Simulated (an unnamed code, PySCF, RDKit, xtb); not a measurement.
# CH9AlGaNO: a search for the lowest isomer, part 2 of 3

Only the formula CH9AlGaNO is given. Aim: find the structure of lowest free energy at 298.15 K, then its properties.

xtb, the unnamed code and PySCF; isolated molecules.

## (6) Ranking at r2SCAN-D4/def2-SVP

```csv
label,spin,r2SCAN-D4/def2-SVP (kcal/mol),"r2SCAN-D4/def2-SVP, relaxed (kcal/mol)",time
c856a,singlet,0.0,0.0,2.6 min
c770b,singlet,2.9,2.7,2.6 min
c514b,singlet,18.3,18.5,1.8 min
c465b,singlet,18.6,20.1,2.3 min
```

c856a: Bond lengths: C1–Al2 1.960 Å, Al2–N4 1.972 Å, Ga3–N4 2.010 Å, Al2–O5 1.858 Å, Ga3–O5 1.977 Å, C1–H6 1.105 Å, C1–H7 1.105 Å, C1–H8 1.105 Å, Al2–H9 1.599 Å, N4–H10 1.022 Å, N4–H11 1.022 Å, Ga3–H12 1.560 Å, Ga3–H13 1.562 Å, O5–H14 0.963 Å. Some angles: C1–Al2–N4 111.0°, C1–Al2–O5 112.6°, N4–Al2–O5 84.5°, Al2–N4–Ga3 95.0°, N4–Ga3–O5 80.6°, Al2–O5–Ga3 99.9°, C1–Al2–H9 121.9°, N4–Al2–H9 110.0°, O5–Al2–H9 110.6°, Al2–C1–H6 112.3°.

c770b: Bond lengths: C1–Ga3 1.961 Å, Al2–N4 1.962 Å, Ga3–N4 2.022 Å, Al2–O5 1.849 Å, Ga3–O5 1.990 Å, C1–H6 1.102 Å, C1–H7 1.102 Å, C1–H8 1.102 Å, Ga3–H9 1.564 Å, O5–H10 0.962 Å, N4–H11 1.022 Å, N4–H12 1.022 Å, Al2–H13 1.596 Å, Al2–H14 1.597 Å. Some angles: C1–Ga3–N4 110.5°, C1–Ga3–O5 108.4°, N4–Ga3–O5 80.0°, Al2–N4–Ga3 95.0°, N4–Al2–O5 85.1°, Al2–O5–Ga3 99.9°, C1–Ga3–H9 128.8°, N4–Ga3–H9 110.3°, O5–Ga3–H9 108.0°, Ga3–C1–H6 110.7°.

c514b: Bond lengths: C1–N4 1.476 Å, Al2–N4 1.970 Å, Ga3–N4 2.015 Å, Al2–O5 1.850 Å, Ga3–O5 1.979 Å, C1–H6 1.103 Å, C1–H7 1.100 Å, C1–H8 1.103 Å, N4–H9 1.024 Å, Al2–H10 1.597 Å, Al2–H11 1.595 Å, Ga3–H12 1.562 Å, Ga3–H13 1.560 Å, O5–H14 0.963 Å. Some angles: C1–N4–Al2 117.9°, C1–N4–Ga3 116.1°, Al2–N4–Ga3 94.2°, N4–Al2–O5 85.4°, N4–Ga3–O5 80.9°, Al2–O5–Ga3 99.3°, C1–N4–H9 108.9°, Al2–N4–H9 110.0°, Ga3–N4–H9 108.8°, N4–C1–H6 111.6°.

c465b: Bond lengths: Al2–N4 1.964 Å, Ga3–N4 2.013 Å, C1–O5 1.414 Å, Al2–O5 1.851 Å, Ga3–O5 1.974 Å, C1–H6 1.103 Å, C1–H7 1.102 Å, C1–H8 1.104 Å, Al2–H9 1.596 Å, Al2–H10 1.596 Å, N4–H11 1.022 Å, N4–H12 1.022 Å, Ga3–H13 1.561 Å, Ga3–H14 1.561 Å. Some angles: Al2–N4–Ga3 94.6°, N4–Al2–O5 85.0°, N4–Ga3–O5 80.6°, C1–O5–Al2 132.3°, C1–O5–Ga3 127.9°, Al2–O5–Ga3 99.6°, Al2–N4–H11 114.9°, Al2–N4–H12 114.8°, Ga3–N4–H11 113.0°, Ga3–N4–H12 113.1°.

## (7) Vibrations and thermal terms

The lowest few in one piece go on as finalists (c465b drops out). Harmonic vibrations at r2SCAN-D4/def2-SVP test each finalist and give the zero-point energy and the thermal terms. The first, c856a:

File input.yaml:

```yaml
crystal:
  periodic: [false, false, false]
  atoms:
    - symbol: C
      position_ang: [0.105605, -1.599486, -2.873836]
    - symbol: Al
      position_ang: [0.103099, 0.144700, -1.979910]
    - symbol: Ga
      position_ang: [-1.782393, 0.719568, 0.195732]
    - symbol: "N"
      position_ang: [0.055084, -0.065514, -0.019787]
    - symbol: O
      position_ang: [-1.607865, 0.837173, -1.769797]
    - symbol: H
      position_ang: [-0.646531, -2.288931, -2.450200]
    - symbol: H
      position_ang: [-0.114583, -1.518095, -3.953113]
    - symbol: H
      position_ang: [1.085876, -2.103761, -2.800114]
    - symbol: H
      position_ang: [1.133242, 1.300518, -2.380154]
    - symbol: H
      position_ang: [0.771677, 0.466309, 0.479163]
    - symbol: H
      position_ang: [0.128558, -1.029288, 0.313319]
    - symbol: H
      position_ang: [-2.823395, -0.390721, 0.539913]
    - symbol: H
      position_ang: [-1.709906, 2.162651, 0.787917]
    - symbol: H
      position_ang: [-2.126780, 1.397472, -2.355652]
basis:
  gaussian:
    orbitals: def2-SVP
hamiltonian:
  xc: {name: r2SCAN}
  dispersion: d4
scf:
  lower_state_search: "off"
phonons: {}
```

Started as:

```
$ dft run input.yaml --threads 2 --pin off --max-ram 4350MiB --events-out events.jsonl --progress --plain --runs-dir runs
```

The log of the run, shortened:

```text
Warning: RAYON_NUM_THREADS=2 ignored (pool sized by the plan → 2); use --threads N
Functional definition: r2SCAN
  name "r2SCAN"
[...]
1543 factors; their error is unknown
[...]
mean field -63683.72348189 eV, -2340.3336715814 hartree, gradient 1.9e-6 eV, S^2 0.000000; 0 other end points of the search recorded, 0 dependent functions left out
[...]
reference -63683.72349678 eV, -2340.3336721287 hartree; 37, 37 occupied and 100, 100 virtual orbitals, 1543 factors
[...]
Atom 13 at    -2.126780     1.397472    -2.355652 Å, force    -0.000953     0.000171    -0.000015 eV/Å
Dipole moment:    -0.033742    -0.035179     0.186960 e Å
Vibrations: 55.29 107.82 123.78 156.53 190.29 300.08 401.98 416.29 484.32 491.74 503.63 526.01 570.69 580.83 636.68 652.32 696.92 728.02 733.87 758.69 839.39 847.98 852.90 1206.26 1425.63 1429.43 1551.30 1884.37 1985.35 1989.81 3011.50 3106.80 3108.07 3503.91 3584.93 3913.28 cm⁻¹, [...]
Checks for a lower state left out: stability, starts, cluster_reference, orbital_swaps, neighbouring_geometries, increment
```

Wall time 7.8 min (2 threads of Intel Xeon at 2.50GHz (Skylake/Cascade Lake), shared host).

## (8) Zero-point energy and free-energy terms

At 298.15 K and 1 atm, ideal gas, rigid rotor and harmonic oscillator:

```csv
label,SMILES,spin,point group,lowest mode (cm⁻¹),zero-point (kcal/mol),G − E (kcal/mol)
c856a,[CH3][AlH]1[NH2][GaH2][OH]1 ‡,singlet,C1,55,62.0,40.1
c770b,[CH3][GaH]1[NH2][AlH2][OH]1 ‡,singlet,C1,59,62.0,40.1
c514b,[CH3][NH]1[AlH2][OH][GaH2]1 ‡,singlet,C1,63,61.9,40.6
```

Chiral structures get −RT ln 2 for their mirror image.

‡ marks the bonded skeleton alone, with all bonds drawn single: no Lewis structure was assigned that passes a check against the bond lengths.

## (9) Last filter: a higher level

Each finalist gets a single point at CCSD(T)/def2-SVP + MP2/def2-TZVPP - MP2/def2-SVP.

c856a, CCSD(T)/def2-SVP:

File input.yaml:

```yaml
crystal:
  periodic: [false, false, false]
  atoms:
    - {symbol: C, position_ang: [0.105605, -1.599486, -2.873836]}
    - {symbol: Al, position_ang: [0.103099, 0.144700, -1.979910]}
    - {symbol: Ga, position_ang: [-1.782393, 0.719568, 0.195732]}
    - {symbol: N, position_ang: [0.055084, -0.065514, -0.019787]}
    - {symbol: O, position_ang: [-1.607865, 0.837173, -1.769797]}
    - {symbol: H, position_ang: [-0.646531, -2.288931, -2.450200]}
    - {symbol: H, position_ang: [-0.114583, -1.518095, -3.953113]}
    - {symbol: H, position_ang: [1.085876, -2.103761, -2.800114]}
    - {symbol: H, position_ang: [1.133242, 1.300518, -2.380154]}
    - {symbol: H, position_ang: [0.771677, 0.466309, 0.479163]}
    - {symbol: H, position_ang: [0.128558, -1.029288, 0.313319]}
    - {symbol: H, position_ang: [-2.823395, -0.390721, 0.539913]}
    - {symbol: H, position_ang: [-1.709906, 2.162651, 0.787917]}
    - {symbol: H, position_ang: [-2.126780, 1.397472, -2.355652]}
basis:
  gaussian: {orbitals: def2-SVP}
magnetization: {spin_polarized: false, initial_magnetization: 0}
correlation: {method: ccsd_t, frozen_orbitals: {O: 1, C: 1, Ga: 9, Al: 5, H: 0, "N": 1}}
```

Started as:

```
$ dft run input.yaml --threads 2 --pin off --max-ram 4350MiB --events-out events.jsonl --progress --plain --runs-dir runs
```

The log of the run, shortened:

```text
Warning: RAYON_NUM_THREADS=2 ignored (pool sized by the plan → 2); use --threads N
Functional definition: HF
  name "HF"
[...]
1368 factors; integrals over basis functions are off by at most 1.2e-3 eV
[...]
mean field -63600.42624239 eV, -2337.2725544905 hartree, gradient 1.7e-6 eV, S^2 0.000000; 0 other end points of the search recorded, 0 dependent functions left out
17 core orbitals not correlated: weight in the atoms' cores, before any rotation towards them, 1.000 or more for the frozen orbitals, at most 0.000 for the correlated occupied ones
reference -63600.42624239 eV, -2337.2725544905 hartree; 20, 20 occupied and 100, 100 virtual orbitals, 1368 factors
second order -21.99137765 eV of doubles, -0.00000000 eV of singles
cycle   1  -22.36633010 eV  change   -3.7e-1 eV  update   1.1e-1
[...]
cycle   8  -23.16049919 eV  change    2.5e-5 eV  update   3.0e-5
perturbative correction -0.60746574 eV, -0.0223239543 hartree
Total energy: -63624.19420733 eV, -2338.1460110914 hartree
```

Run time: 46 s. Hardware: 2 threads of Intel Xeon at 2.50GHz (Skylake/Cascade Lake), shared host; peak memory 0.96 GiB.

## (10) c856a at MP2/def2-TZVPP

Changes to input.yaml since step 9:

```diff
@@ -6,3 +6,3 @@
     - {symbol: Ga, position_ang: [-1.782393, 0.719568, 0.195732]}
-    - {symbol: N, position_ang: [0.055084, -0.065514, -0.019787]}
+    - {symbol: "N", position_ang: [0.055084, -0.065514, -0.019787]}
     - {symbol: O, position_ang: [-1.607865, 0.837173, -1.769797]}
@@ -18,4 +18,4 @@
 basis:
-  gaussian: {orbitals: def2-SVP}
+  gaussian: {orbitals: def2-TZVPP}
+correlation: {method: mp2, frozen_orbitals: {O: 1, C: 1, Ga: 9, Al: 5, H: 0, "N": 1}}
 magnetization: {spin_polarized: false, initial_magnetization: 0}
-correlation: {method: ccsd_t, frozen_orbitals: {O: 1, C: 1, Ga: 9, Al: 5, H: 0, "N": 1}}
```

Started as:

```
$ dft run input.yaml --threads 2 --pin off --max-ram 4350MiB --events-out events.jsonl --progress --plain --runs-dir runs
```

The log of the run, shortened:

```text
Warning: RAYON_NUM_THREADS=2 ignored (pool sized by the plan → 2); use --threads N
[... 2 set-up lines as earlier in the session ...]
[...]
1822 factors; integrals over basis functions are off by at most 1.4e-3 eV
[...]
mean field -63615.00095863 eV, -2337.8081654334 hartree, gradient 2.1e-6 eV, S^2 0.000000; 0 other end points of the search recorded, 0 dependent functions left out
17 core orbitals not correlated: weight in the atoms' cores, before any rotation towards them, 1.000 or more for the frozen orbitals, at most 0.000 for the correlated occupied ones
reference -63615.00095863 eV, -2337.8081654334 hartree; 20, 20 occupied and 272, 272 virtual orbitals, 1822 factors
second order -26.51548821 eV of doubles, -0.00000000 eV of singles
Total energy: -63641.51644684 eV, -2338.7825916523 hartree
```

Run time: 25 s. Hardware: 2 threads of Intel Xeon at 2.50GHz (Skylake/Cascade Lake), shared host; peak memory 0.97 GiB.

## (11) c770b at CCSD(T)/def2-SVP

File input.yaml:

```yaml
crystal:
  periodic: [false, false, false]
  atoms:
    - symbol: C
      position_ang: [0.512449, -1.614453, -2.627652]
    - symbol: Al
      position_ang: [-1.875106, 0.510523, 0.069128]
    - symbol: Ga
      position_ang: [0.457873, 0.095829, -1.670073]
    - symbol: "N"
      position_ang: [-1.387476, 0.915017, -1.788153]
    - symbol: O
      position_ang: [-0.190053, -0.242194, 0.180487]
    - symbol: H
      position_ang: [-0.410933, -2.189064, -2.450244]
    - symbol: H
      position_ang: [0.621259, -1.463671, -3.714045]
    - symbol: H
      position_ang: [1.362895, -2.231926, -2.297096]
    - symbol: H
      position_ang: [1.546953, 1.216279, -1.603943]
    - symbol: H
      position_ang: [0.341185, -0.474351, 0.948612]
    - symbol: H
      position_ang: [-1.365885, 1.912358, -2.012056]
    - symbol: H
      position_ang: [-1.976825, 0.473989, -2.497751]
    - symbol: H
      position_ang: [-3.029129, -0.590832, 0.109536]
    - symbol: H
      position_ang: [-1.979511, 1.846753, 0.937105]
basis:
  gaussian:
    orbitals: def2-SVP
correlation:
  method: ccsd_t
  frozen_orbitals: {O: 1, C: 1, Ga: 9, Al: 5, H: 0, "N": 1}
```

Started as:

```
$ dft run input.yaml --threads 2 --pin off --max-ram 4350MiB --events-out events.jsonl --progress --plain --runs-dir runs
```

The log of the run, shortened:

```text
Warning: RAYON_NUM_THREADS=2 ignored (pool sized by the plan → 2); use --threads N
[... 2 set-up lines as earlier in the session ...]
[...]
1365 factors; integrals over basis functions are off by at most 1.3e-3 eV
[...]
mean field -63600.34414750 eV, -2337.2695375589 hartree, gradient 1.5e-6 eV, S^2 0.000000; 0 other end points of the search recorded, 0 dependent functions left out
17 core orbitals not correlated: weight in the atoms' cores, before any rotation towards them, 1.000 or more for the frozen orbitals, at most 0.000 for the correlated occupied ones
reference -63600.34414750 eV, -2337.2695375589 hartree; 20, 20 occupied and 100, 100 virtual orbitals, 1365 factors
second order -22.02124388 eV of doubles, -0.00000000 eV of singles
cycle   1  -22.37897096 eV  change   -3.6e-1 eV  update   1.1e-1
[...]
cycle   8  -23.17626840 eV  change    2.7e-5 eV  update   2.7e-5
perturbative correction -0.61203994 eV, -0.0224920531 hartree
Total energy: -63624.13245584 eV, -2338.1437417661 hartree
```

Run time: 48 s. Hardware: 2 threads of Intel Xeon at 2.50GHz (Skylake/Cascade Lake), shared host; peak memory 0.96 GiB.

## (12) Putting it together

Energies in kcal/mol from c856a; G adds the thermal terms to the CCSD(T)/def2-SVP + MP2/def2-TZVPP - MP2/def2-SVP energy. The columns left of the relaxed level are at the tight-binding geometries.

```csv
label,SMILES,spin,GFN2-xTB,HF/STO-3G,r2SCAN-D4/def2-SVP,"r2SCAN-D4/def2-SVP, relaxed",HF/def2-SVP,MP2/def2-SVP,CCSD(T)/def2-SVP + MP2/def2-TZVPP - MP2/def2-SVP,G,share at equilibrium,T1
c856a,[CH3][AlH]1[NH2][GaH2][OH]1 ‡,singlet,0.0,0.0,0.0,0.0,0.0,0.0,0.0,0.0,88.2 %,0.011
c770b,[CH3][GaH]1[NH2][AlH2][OH]1 ‡,singlet,-8.0,15.0,2.9,2.7,1.9,1.2,1.2,1.2,11.8 %,0.011
c514b,[CH3][NH]1[AlH2][OH][GaH2]1 ‡,singlet,-9.0,21.3,18.3,18.5,16.4,17.6,19.4,19.9,< 0.1 %,0.011
```

‡ marks the bonded skeleton alone, with all bonds drawn single: no Lewis structure was assigned that passes a check against the bond lengths.

Lowest found: c856a, `[CH3][AlH]1[NH2][GaH2][OH]1` ‡, a singlet of point group C1. Bond lengths: C1–Al2 1.960 Å, Al2–N4 1.972 Å, Ga3–N4 2.010 Å, Al2–O5 1.858 Å, Ga3–O5 1.977 Å, C1–H6 1.105 Å, C1–H7 1.105 Å, C1–H8 1.105 Å, Al2–H9 1.599 Å, N4–H10 1.022 Å, N4–H11 1.022 Å, Ga3–H12 1.560 Å, Ga3–H13 1.562 Å, O5–H14 0.963 Å. Some angles: C1–Al2–N4 111.0°, C1–Al2–O5 112.6°, N4–Al2–O5 84.5°, Al2–N4–Ga3 95.0°, N4–Ga3–O5 80.6°, Al2–O5–Ga3 99.9°, C1–Al2–H9 121.9°, N4–Al2–H9 110.0°, O5–Al2–H9 110.6°, Al2–C1–H6 112.3°.

```xyz
14

C     0.1056   -1.5995   -2.8738
Al    0.1031    0.1447   -1.9799
Ga   -1.7824    0.7196    0.1957
N     0.0551   -0.0655   -0.0198
O    -1.6079    0.8372   -1.7698
H    -0.6465   -2.2889   -2.4502
H    -0.1146   -1.5181   -3.9531
H     1.0859   -2.1038   -2.8001
H     1.1332    1.3005   -2.3802
H     0.7717    0.4663    0.4792
H     0.1286   -1.0293    0.3133
H    -2.8234   -0.3907    0.5399
H    -1.7099    2.1627    0.7879
H    -2.1268    1.3975   -2.3557
```

‡ marks the bonded skeleton alone, with all bonds drawn single: no Lewis structure was assigned that passes a check against the bond lengths.

## (13) Density, orbitals and dipole (PBE0/def2-SVPD)

File input.yaml:

```yaml
basis:
  gaussian:
    orbitals: def2-SVPD
crystal:
  periodic: [false, false, false]
  atoms:
    - {symbol: C, position_ang: [0.105605, -1.599486, -2.873836]}
    - {symbol: Al, position_ang: [0.103099, 0.144700, -1.979910]}
    - {symbol: Ga, position_ang: [-1.782393, 0.719568, 0.195732]}
    - {symbol: "N", position_ang: [0.055084, -0.065514, -0.019787]}
    - {symbol: O, position_ang: [-1.607865, 0.837173, -1.769797]}
    - {symbol: H, position_ang: [-0.646531, -2.288931, -2.450200]}
    - {symbol: H, position_ang: [-0.114583, -1.518095, -3.953113]}
    - {symbol: H, position_ang: [1.085876, -2.103761, -2.800114]}
    - {symbol: H, position_ang: [1.133242, 1.300518, -2.380154]}
    - {symbol: H, position_ang: [0.771677, 0.466309, 0.479163]}
    - {symbol: H, position_ang: [0.128558, -1.029288, 0.313319]}
    - {symbol: H, position_ang: [-2.823395, -0.390721, 0.539913]}
    - {symbol: H, position_ang: [-1.709906, 2.162651, 0.787917]}
    - {symbol: H, position_ang: [-2.126780, 1.397472, -2.355652]}
magnetization:
  spin_polarized: false
  initial_magnetization: 0
hamiltonian:
  xc: pbe0
output: {forces: true, orbitals: {seedname: orbitals}}
```

Started as:

```
$ dft run input.yaml --threads 2 --pin off --max-ram 4350MiB --events-out events.jsonl --progress --plain --runs-dir runs
```

The log of the run, shortened:

```text
Warning: RAYON_NUM_THREADS=2 ignored (pool sized by the plan → 2); use --threads N
Functional definition: PBE0
  name "PBE0"
[...]
1901 factors; integrals over basis functions are off by at most 1.3e-3 eV
[...]
mean field -63672.20948179 eV, -2339.9105398822 hartree, gradient 2.3e-5 eV, S^2 0.000000; 0 other end points of the search recorded, 0 dependent functions left out
[...]
Atom 9 at     0.771677     0.466309     0.479163 Å, force    -0.134962    -0.090311    -0.116198 eV/Å
Atom 10 at     0.128558    -1.029288     0.313319 Å, force    -0.027826     0.180875    -0.081942 eV/Å
Atom 11 at    -2.823395    -0.390721     0.539913 Å, force    -0.053419    -0.032042     0.019174 eV/Å
Atom 12 at    -1.709906     2.162651     0.787917 Å, force    -0.016590     0.054259     0.029973 eV/Å
Atom 13 at    -2.126780     1.397472    -2.355652 Å, force     0.176930    -0.196288     0.177942 eV/Å
Dipole moment:    -0.035910    -0.025352     0.191700 e Å
```

It took 20 s on 2 threads of Intel Xeon at 2.50GHz (Skylake/Cascade Lake), shared host; peak memory 0.68 GiB.

## (14) Frequencies after a tight-binding relaxation (GFN2-xTB)

File start.xyz:

```xyz
14
c856a
C      0.105605    -1.599486    -2.873836
Al     0.103099     0.144700    -1.979910
Ga    -1.782393     0.719568     0.195732
N      0.055084    -0.065514    -0.019787
O     -1.607865     0.837173    -1.769797
H     -0.646531    -2.288931    -2.450200
H     -0.114583    -1.518095    -3.953113
H      1.085876    -2.103761    -2.800114
H      1.133242     1.300518    -2.380154
H      0.771677     0.466309     0.479163
H      0.128558    -1.029288     0.313319
H     -2.823395    -0.390721     0.539913
H     -1.709906     2.162651     0.787917
H     -2.126780     1.397472    -2.355652
```

Started as:

```
$ xtb start.xyz --gfn 2 --ohess tight
```

The log of the run, shortened:

```text
[...]
         ::                     SUMMARY                     ::
         :::::::::::::::::::::::::::::::::::::::::::::::::::::
         :: total energy             -16.081269111728 Eh    ::
         :: gradient norm              0.000352601819 Eh/a0 ::
         :: HOMO-LUMO gap              5.860266419659 eV    ::
         ::.................................................::
         :: SCC energy               -16.218397268858 Eh    ::
         :: -> isotropic ES            0.077288302259 Eh    ::
         :: -> anisotropic ES          0.009719425275 Eh    ::
         :: -> anisotropic XC          0.000759462723 Eh    ::
         :: -> dispersion             -0.008765167445 Eh    ::
         :: repulsion energy           0.137128157130 Eh    ::
         :: add. restraining           0.000000000000 Eh    ::
         :: total charge              -0.000000000000 e     ::
         :::::::::::::::::::::::::::::::::::::::::::::::::::::
[...]
          | TOTAL ENERGY              -16.081269111727 Eh   |
          | TOTAL ENTHALPY            -15.978869172409 Eh   |
          | TOTAL FREE ENERGY         -16.025166805509 Eh   |
          | GRADIENT NORM               0.000352571990 Eh/α |
[...]
```

## (15) Electronic excitations (TD-B3LYP/def2-SVPD)

An in-house driver calls PySCF's response routines at TD-B3LYP/def2-SVPD; it has no typed input.

The log of the run:

```text
coarse grid: 51496 points
cycle   1  E = -2340.3757854950  dE = -3.773e-01  |g| = 9.928e-01  |ddm| = 5.329e+00
cycle   2  E = -2340.0666595212  dE =  3.091e-01  |g| = 1.604e+00  |ddm| = 3.252e+00
cycle   3  E = -2340.5472263657  dE = -4.806e-01  |g| = 1.836e-01  |ddm| = 2.086e+00
cycle   4  E = -2340.5535680211  dE = -6.342e-03  |g| = 5.823e-02  |ddm| = 2.761e-01
cycle   5  E = -2340.5541528787  dE = -5.849e-04  |g| = 9.802e-03  |ddm| = 9.375e-02
cycle   6  E = -2340.5541744335  dE = -2.155e-05  |g| = 5.363e-03  |ddm| = 2.258e-02
cycle   7  E = -2340.5541804859  dE = -6.052e-06  |g| = 6.215e-04  |ddm| = 6.065e-03
final grid: 106936 points
cycle   8  E = -2340.5542265712  dE = -1.308e-08  |g| = 8.926e-04  |ddm| = 1.216e-02
cycle   9  E = -2340.5542263065  dE =  2.648e-07  |g| = 1.430e-03  |ddm| = 2.804e-03
cycle  10  E = -2340.5542267486  dE = -4.421e-07  |g| = 8.029e-05  |ddm| = 1.560e-03
cycle  11  E = -2340.5542267501  dE = -1.550e-09  |g| = 2.142e-05  |ddm| = 2.102e-04
cycle  12  E = -2340.5542267502  dE = -7.776e-11  |g| = 3.932e-06  |ddm| = 2.963e-05
converged SCF energy = -2340.5542267502

Static polarisability (au): isotropic 81.490, principal 72.572 80.831 91.068

Singlet excitations
state   eV       nm        f      main configurations
  1   5.7758    214.7   0.00356   H->L 0.98
  2   6.0955    203.4   0.00480   H->L+1 0.98
  3   6.4330    192.7   0.00091   H-1->L 0.93
  4   6.5799    188.4   0.00828   H-2->L 0.94
  5   6.8566    180.8   0.06622   H-1->L+1 0.88
  6   6.9433    178.6   0.08558   H->L+2 0.38, H-2->L+1 0.38, H->L+3 0.09
  7   7.0036    177.0   0.02235   H-2->L+1 0.59, H->L+2 0.32
  8   7.1582    173.2   0.01238   H->L+3 0.56, H->L+5 0.30

Triplet excitations (Tamm-Dancoff, eV): 5.6373 5.9682 6.1403
```

The roots found:

```csv
excited state,energy (eV),strength
1,5.776,0.0036
2,6.096,0.0048
3,6.433,0.0009
4,6.580,0.0083
5,6.857,0.0662
6,6.943,0.0856
7,7.004,0.0223
8,7.158,0.0124
```

(Part 2 of 3 ends here.)
